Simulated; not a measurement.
# Filling a jellium sphere with rs = 3.88 bohr, 6 to 13 electrons, part 2 of 2

a radial solver, non-relativistic spin-polarised Kohn-Sham, PBE, spherically averaged shells. The steps go on from the part before.

**8. N = 12**

Trying: add 1d up. Settings of this run:

```ini
kind = jellium
xc = PBE
rs = 3.88  # bohr
electrons = 12
background = 12  # e
configuration = 1s2 1p6 1d(up 4, down 0)
```

Results of the run (chosen fields of its result record, rounded):

```text
status: converged
energy_total [hartree]: -0.785071482
energy_kinetic [hartree]: 0.839669
energy_external [hartree]: -19.06719
energy_hartree [hartree]: 9.368822
energy_xc [hartree]: -1.652836
energy_background [hartree]: 9.726463
orbitals [level, occupation, hartree, mean radius in bohr]:
  - ["1s up", 1, -0.186922, 5.97172]
  - ["1p up", 3, -0.150676, 6.94858]
  - ["1d up", 4, -0.103282, 7.78447]
  - ["1s down", 1, -0.180082, 5.258]
  - ["1p down", 3, -0.13341, 6.5871]
r2_mean [bohr^2]: 52.40838
mag [bohr magneton]: 4
err: 3.9e-10
spill_out [electrons]: 2.033061
```

Trying: add 1d down. Changed: configuration = 1s2 1p6 1d(up 3, down 1).

Result:

```text
status: converged
energy_total [hartree]: -0.76857329
energy_kinetic [hartree]: 0.8336118
energy_external [hartree]: -19.05542
energy_hartree [hartree]: 9.357734
energy_xc [hartree]: -1.630957
energy_background [hartree]: 9.726463
orbitals [level, occupation, hartree, mean radius in bohr]:
  - ["1s up", 1, -0.186413, 5.80537]
  - ["1p up", 3, -0.147999, 6.88423]
  - ["1d up", 3, -0.0997244, 7.77612]
  - ["1s down", 1, -0.183182, 5.45169]
  - ["1p down", 3, -0.139679, 6.70941]
  - ["1d down", 1, -0.0889424, 7.72405]
r2_mean [bohr^2]: 52.56991
mag [bohr magneton]: 2
err: 1.3e-09
spill_out [electrons]: 2.049875
```

Trying: add 2s up. Changed: configuration = 1s2 1p6 1d(up 3, down 0) 2s(up 1, down 0).

Result:

```text
status: converged
energy_total [hartree]: -0.7629236
energy_kinetic [hartree]: 0.8290653
energy_external [hartree]: -19.0162
energy_hartree [hartree]: 9.324994
energy_xc [hartree]: -1.627244
energy_background [hartree]: 9.726463
orbitals [level, occupation, hartree, mean radius in bohr]:
  - ["1s up", 1, -0.19134, 5.83775]
  - ["1p up", 3, -0.153381, 6.96591]
  - ["1d up", 3, -0.106228, 7.82654]
  - ["2s up", 1, -0.0855832, 6.80788]
  - ["1s down", 1, -0.176165, 5.84016]
  - ["1p down", 3, -0.138302, 6.74733]
r2_mean [bohr^2]: 53.2047
mag [bohr magneton]: 4
err: 1.5e-09
spill_out [electrons]: 2.215993
```

The cation, at the same background. Changed: electrons = 11, configuration = 1s2 1p6 1d(up 3, down 0).

Result:

```text
status: converged
energy_total [hartree]: -0.633419205
energy_kinetic [hartree]: 0.7904214
energy_external [hartree]: -17.79987
energy_hartree [hartree]: 8.172071
energy_xc [hartree]: -1.5225
energy_background [hartree]: 9.726463
orbitals [level, occupation, hartree, mean radius in bohr]:
  - ["1s up", 1, -0.289419, 5.80893]
  - ["1p up", 3, -0.251124, 6.74754]
  - ["1d up", 3, -0.200857, 7.51439]
  - ["1s down", 1, -0.283385, 5.25677]
  - ["1p down", 3, -0.236594, 6.46789]
r2_mean [bohr^2]: 48.48403
mag [bohr magneton]: 3
err: 1.5e-09
spill_out [electrons]: 1.444506
```

The anion, at the same background. Changed: electrons = 13, configuration = 1s2 1p6 1d(up 5, down 0).

Result:

```text
status: converged
energy_total [hartree]: -0.841919284
energy_kinetic [hartree]: 0.873419
energy_external [hartree]: -20.25
energy_hartree [hartree]: 10.58098
energy_xc [hartree]: -1.772781
energy_background [hartree]: 9.726463
orbitals [level, occupation, hartree, mean radius in bohr]:
  - ["1s up", 1, -0.0910081, 6.10805]
  - ["1p up", 3, -0.0563384, 7.14652]
  - ["1d up", 5, -0.011572, 8.10938]
  - ["1s down", 1, -0.0838929, 5.24556]
  - ["1p down", 3, -0.0371436, 6.70419]
r2_mean [bohr^2]: 56.98168
mag [bohr magneton]: 5
err: 2.3e-10
spill_out [electrons]: 2.768417
```

| candidate | configuration | above the lowest (eV) |
| --- | --- | --- |
| add 1d up | 1s2 1p6 1d(up 4, down 0) | lowest |
| add 1d down | 1s2 1p6 1d(up 3, down 1) | 0.449 |
| add 2s up | 1s2 1p6 1d(up 3, down 0) 2s(up 1, down 0) | 0.603 |

Kept: 1s2 1p6 1d(up 4, down 0).

From the same record, its empty bound levels (hartree) and its density (bohr, e/bohr³):

```text
empty: [["2s up", -0.075764], ["1f up", -0.049272], ["2p up", -0.030047], ["1d down", -0.080862], ["2s down", -0.070137], ["1f down", -0.025732]]
r: [0.2896, 1.017, 1.745, 2.473, 3.2, 3.928, 4.655, 5.383, 6.111, 6.838, 7.566, 8.294, 9.021, 9.749, 10.48, 11.2, 11.93, 12.66, 13.39, 14.11]
n: [0.002284, 0.002476, 0.002853, 0.00336, 0.003915, 0.004422, 0.004768, 0.004842, 0.004561, 0.003925, 0.003038, 0.002088, 0.001269, 0.0006952, 0.0003556, 0.0001776, 8.63e-05, 4.15e-05, 1.98e-05, 9.46e-06]
```

**9. N = 13**

Trying: add 1d up. Settings of this run:

```ini
kind = jellium
xc = PBE
rs = 3.88  # bohr
electrons = 13
background = 13  # e
configuration = 1s2 1p6 1d(up 5, down 0)
```

Results of the run (chosen fields of its result record, rounded):

```text
status: converged
energy_total [hartree]: -0.864783181
energy_kinetic [hartree]: 0.9134983
energy_external [hartree]: -21.82077
energy_hartree [hartree]: 10.73554
energy_xc [hartree]: -1.807605
energy_background [hartree]: 11.11455
orbitals [level, occupation, hartree, mean radius in bohr]:
  - ["1s up", 1, -0.188782, 6.12899]
  - ["1p up", 3, -0.154409, 7.08363]
  - ["1d up", 5, -0.108805, 7.89191]
  - ["1s down", 1, -0.180721, 5.26881]
  - ["1p down", 3, -0.134318, 6.65849]
r2_mean [bohr^2]: 54.84481
mag [bohr magneton]: 5
err: 8.3e-10
spill_out [electrons]: 2.122548
```

Trying: add 1d down. Changed: configuration = 1s2 1p6 1d(up 4, down 1).

Result:

```text
status: converged
energy_total [hartree]: -0.84448034
energy_kinetic [hartree]: 0.9063378
energy_external [hartree]: -21.80647
energy_hartree [hartree]: 10.72212
energy_xc [hartree]: -1.781017
energy_background [hartree]: 11.11455
orbitals [level, occupation, hartree, mean radius in bohr]:
  - ["1s up", 1, -0.188468, 5.97193]
  - ["1p up", 3, -0.152186, 7.02758]
  - ["1d up", 4, -0.10585, 7.8865]
  - ["1s down", 1, -0.183914, 5.45921]
  - ["1p down", 3, -0.14059, 6.78233]
  - ["1d down", 1, -0.0909449, 7.81228]
r2_mean [bohr^2]: 55.02046
mag [bohr magneton]: 3
err: 9.2e-10
spill_out [electrons]: 2.143524
```

Trying: add 2s up. Changed: configuration = 1s2 1p6 1d(up 4, down 0) 2s(up 1, down 0).

Result:

```text
status: converged
energy_total [hartree]: -0.84181988
energy_kinetic [hartree]: 0.9035675
energy_external [hartree]: -21.77285
energy_hartree [hartree]: 10.69307
energy_xc [hartree]: -1.780155
energy_background [hartree]: 11.11455
orbitals [level, occupation, hartree, mean radius in bohr]:
  - ["1s up", 1, -0.19306, 5.98006]
  - ["1p up", 3, -0.156901, 7.09731]
  - ["1d up", 4, -0.111475, 7.9292]
  - ["2s up", 1, -0.0901022, 6.7548]
  - ["1s down", 1, -0.17577, 5.90326]
  - ["1p down", 3, -0.138691, 6.83666]
r2_mean [bohr^2]: 55.51057
mag [bohr magneton]: 5
err: 1.5e-09
spill_out [electrons]: 2.294664
```

The cation, at the same background. Changed: electrons = 12, configuration = 1s2 1p6 1d(up 4, down 0).

Result:

```text
status: converged
energy_total [hartree]: -0.708222111
energy_kinetic [hartree]: 0.8679266
energy_external [hartree]: -20.47746
energy_hartree [hartree]: 9.461614
energy_xc [hartree]: -1.674847
energy_background [hartree]: 11.11455
orbitals [level, occupation, hartree, mean radius in bohr]:
  - ["1s up", 1, -0.289306, 5.97816]
  - ["1p up", 3, -0.25319, 6.89749]
  - ["1d up", 4, -0.205093, 7.64446]
  - ["1s down", 1, -0.281847, 5.27199]
  - ["1p down", 3, -0.235386, 6.54817]
r2_mean [bohr^2]: 51.12587
mag [bohr magneton]: 4
err: 3.4e-10
spill_out [electrons]: 1.542654
```

The anion, at the same background (1s2 1p6 1d(up 5, down 1)): an occupied level came out unbound, so its energy isn't used.

| candidate | configuration | above the lowest (eV) |
| --- | --- | --- |
| add 1d up | 1s2 1p6 1d(up 5, down 0) | lowest |
| add 1d down | 1s2 1p6 1d(up 4, down 1) | 0.552 |
| add 2s up | 1s2 1p6 1d(up 4, down 0) 2s(up 1, down 0) | 0.625 |

Kept: 1s2 1p6 1d(up 5, down 0).

**10. The series side by side**

| N | configuration | unpaired | E/N (eV) | ionisation (eV) | affinity (eV) | second difference (eV) | spill-out (e) |
| --- | --- | --- | --- | --- | --- | --- | --- |
| 6 | 1s2 1p(up 3, down 1) | 2 | -1.688 | 4.17 | - | -0.476 | 1.28 |
| 7 | 1s2 1p(up 3, down 2) | 1 | -1.759 | 4.56 | 1.61 | -0.306 | 1.40 |
| 8 | 1s2 1p6 | 0 | -1.850 | 4.79 | - | 1.248 | 1.49 |
| 9 | 1s2 1p6 1d(up 1, down 0) | 1 | -1.782 | 3.47 | - | -0.300 | 1.67 |
| 10 | 1s2 1p6 1d(up 2, down 0) | 2 | -1.758 | 3.75 | - | -0.247 | 1.81 |
| 11 | 1s2 1p6 1d(up 3, down 0) | 3 | -1.761 | 3.96 | 1.36 | -0.206 | 1.93 |
| 12 | 1s2 1p6 1d(up 4, down 0) | 4 | -1.780 | 4.13 | 1.55 | -0.175 | 2.03 |
| 13 | 1s2 1p6 1d(up 5, down 0) | 5 | -1.810 | 4.26 | - | - | 2.12 |

The second difference is E(N+1) + E(N-1) - 2E(N) of neutral clusters.

Density of N = 13:

r (bohr), 1000 × density and a bar:
```
     0.30       2.25 ##############
     1.41       2.59 ################
     2.53       3.28 #####################
     3.65       4.10 ##########################
     4.76       4.73 ##############################
     5.88       4.79 ##############################
     7.00       4.02 #########################
     8.11       2.65 #################
     9.23       1.31 ########
    10.35       0.50 ###
    11.46       0.17 #
    12.58       0.06 
    13.69       0.02 
    14.81       0.01
```

**11. Outcome**

What follows sums up all 2 parts.

```
                 quantity                              value
       closed shells at N                                  8
largest second difference  1.25 eV at N = 8 (of N = 6 to 12)
  most unpaired electrons                        5 at N = 13
      ionisation energies                    3.47 to 4.79 eV
  configuration at N = 13           1s2 1p6 1d(up 5, down 0)
```

Shells close at N = 8, and the second difference peaks there. Among the lowest states kept at each count, up to 5 electrons are unpaired (N = 13), since exchange favours parallel spins. The anion gave no bound, converged state at N = 6, 8, 9, 10 and 13; semilocal functionals bind extra electrons too weakly, through self-interaction. The ions keep the filling of the neutral cluster, less or plus one electron, without a search of their own. The model keeps every shell spherical, so real clusters and dots, which can deform, may order levels otherwise.
